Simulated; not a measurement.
# CH5FOSi (SMILES CO[SiH2]F) at r2SCAN/def2-SVP

What is the vertical ionisation energy of CH5FOSi at r2SCAN/def2-SVP? 

Program for the calculation: unnamed code.

128 further runs of the same task are left out: 128 set aside as unsound or not needed. Runs told in other sessions of the task aren't counted.

## (1) Starting point

CH5FOSi: 9 atoms, total charge 0, spin state singlet. As SMILES, `CO[SiH2]F`. Geometry: relaxed at PBE0-D4/def2-TZVP. This is one conformer, not always the lowest.

Bond lengths: C1–O2 1.412 Å, O2–Si3 1.623 Å, Si3–F4 1.598 Å, C1–H5 1.094 Å, C1–H6 1.091 Å, C1–H7 1.096 Å, Si3–H8 1.474 Å, Si3–H9 1.483 Å. Some angles: C1–O2–Si3 125.2°, O2–Si3–F4 111.1°, O2–C1–H5 110.6°, O2–C1–H6 108.3°, O2–C1–H7 111.7°, O2–Si3–H8 106.8°, O2–Si3–H9 110.6°, F4–Si3–H8 108.2°, F4–Si3–H9 105.9°, H5–C1–H6 108.8°.

## (2) A single-point energy at r2SCAN/def2-SVP

Contents of in.yaml:

```yaml
crystal:
  periodic: [false, false, false]
  atoms:
    - symbol: C
      position_ang: [-0.280200, 1.150700, -0.688400]
    - symbol: O
      position_ang: [-0.743600, -0.064200, -0.138000]
    - symbol: Si
      position_ang: [0.168900, -1.127700, 0.679900]
    - symbol: F
      position_ang: [1.202000, -1.865200, -0.290100]
    - symbol: H
      position_ang: [0.189600, 0.979000, -1.660800]
    - symbol: H
      position_ang: [-1.135900, 1.813600, -0.823000]
    - symbol: H
      position_ang: [0.443400, 1.643500, -0.029000]
    - symbol: H
      position_ang: [-0.748200, -2.141700, 1.231900]
    - symbol: H
      position_ang: [0.992400, -0.434200, 1.700300]
basis:
  gaussian: {orbitals: def2-SVP}
hamiltonian: {xc: r2scan}
accuracy: high
output: {orbitals: {seedname: orbitals}}
```

Started as:

```bash
$ dft run in.yaml --threads 1 --pin off --max-ram 3480MiB --events-out events.jsonl --progress --plain --runs-dir runs
```

Standard output:

```text
Warning: RAYON_NUM_THREADS=1 ignored (pool sized by the plan → 1); use --threads N
Functional definition: r2SCAN
  name "r2SCAN"
  parameter k0 = 0.174
  parameter k1 = 0.065
  parameter a1 = 4.9479
  exchange = r2scan_x(k0 = k0, k1 = k1, a1 = a1)
  correlation = r2scan_c
1923 factors; integrals over basis functions are off by at most 3.8e-9 eV
mean field evaluation 1: about -13746.3428 eV, gradient 5.2e1 eV
mean field evaluation 2: about -13736.4210 eV, gradient 9.0e1 eV
mean field evaluation 4: about -13751.5421 eV, gradient 4.8e0 eV
mean field evaluation 8: about -13751.5844 eV, gradient 4.6e-2 eV
mean field evaluation 16: about -13751.5844 eV, gradient 1.7e-6 eV
mean field -13751.58437522 eV, -505.3614046308 hartree, gradient 4.5e-8 eV, S^2 0.000000; 0 other end points of the search recorded, 0 dependent functions left out
reference -13751.58437597 eV, -505.3614046580 hartree; 21, 21 occupied and 64, 64 virtual orbitals, 1923 factors
Total energy: -13751.58437597 eV, -505.3614046580 hartree
```

It took 12 s on 1 thread of Arm Neoverse V2, shared host; peak memory 0.26 GiB.

## (3) The doublet cation

Contents of in.yaml:

```yaml
crystal:
  periodic: [false, false, false]
  atoms:
    - {symbol: C, position_ang: [-0.280200, 1.150700, -0.688400]}
    - {symbol: O, position_ang: [-0.743600, -0.064200, -0.138000]}
    - {symbol: Si, position_ang: [0.168900, -1.127700, 0.679900]}
    - {symbol: F, position_ang: [1.202000, -1.865200, -0.290100]}
    - {symbol: H, position_ang: [0.189600, 0.979000, -1.660800]}
    - {symbol: H, position_ang: [-1.135900, 1.813600, -0.823000]}
    - {symbol: H, position_ang: [0.443400, 1.643500, -0.029000]}
    - {symbol: H, position_ang: [-0.748200, -2.141700, 1.231900]}
    - {symbol: H, position_ang: [0.992400, -0.434200, 1.700300]}
basis:
  gaussian: {orbitals: def2-SVP}
accuracy: high
total_charge: 1
output: {orbitals: {seedname: orbitals}}
magnetization: {spin_polarized: true, initial_magnetization: 1}
hamiltonian: {xc: r2scan}
```

Started as:

```bash
$ dft run in.yaml --threads 1 --pin off --max-ram 3480MiB --events-out events.jsonl --progress --plain --runs-dir runs
```

Standard output:

```text
Warning: RAYON_NUM_THREADS=1 ignored (pool sized by the plan → 1); use --threads N
Functional definition: r2SCAN
  name "r2SCAN"
  parameter k0 = 0.174
  parameter k1 = 0.065
  parameter a1 = 4.9479
  exchange = r2scan_x(k0 = k0, k1 = k1, a1 = a1)
  correlation = r2scan_c
1923 factors; integrals over basis functions are off by at most 3.8e-9 eV
mean field evaluation 1: about -13724.1717 eV, gradient 6.4e1 eV
mean field evaluation 2: about -13621.9858 eV, gradient 1.6e2 eV
mean field evaluation 4: about -13734.8990 eV, gradient 3.7e1 eV
mean field evaluation 8: about -13740.7600 eV, gradient 8.5e-1 eV
mean field evaluation 16: about -13740.7695 eV, gradient 4.3e-2 eV
mean field evaluation 32: about -13740.7696 eV, gradient 7.2e-8 eV
mean field -13740.76956374 eV, -504.9639676393 hartree, gradient 7.3e-8 eV, S^2 0.756449; 4 other end points of the search recorded, 0 dependent functions left out
reference -13740.76956568 eV, -504.9639677105 hartree; 21, 20 occupied and 64, 65 virtual orbitals, 1923 factors
Total energy: -13740.76956568 eV, -504.9639677105 hartree
```

It took 35 s on 1 thread of Arm Neoverse V2, shared host; peak memory 0.41 GiB.

## (4) Outcome

At r2SCAN/def2-SVP:

| quantity | value |
| --- | --- |
| singlet CH5FOSi: total energy | -505.36140 Eh |
| singlet CH5FOSi: HOMO energy | -7.43 eV |
| singlet CH5FOSi: LUMO energy | 1.01 eV |
| singlet CH5FOSi: HOMO–LUMO gap | 8.44 eV |
| doublet cation: total energy | -504.96397 Eh |
| doublet cation: HOMO energy (highest over α and β) | -14.49 eV |
| doublet cation: LUMO energy (lowest over α and β) | -14.05 eV |
| doublet cation: ⟨S²⟩ | 0.756 |
| vertical ionisation energy (to the doublet cation) | 10.815 eV |

The vertical ionisation energy comes to 10.81 eV (1043 kJ/mol). The negative HOMO energy of the first species, 7.43 eV, lies 3.38 eV below that difference.
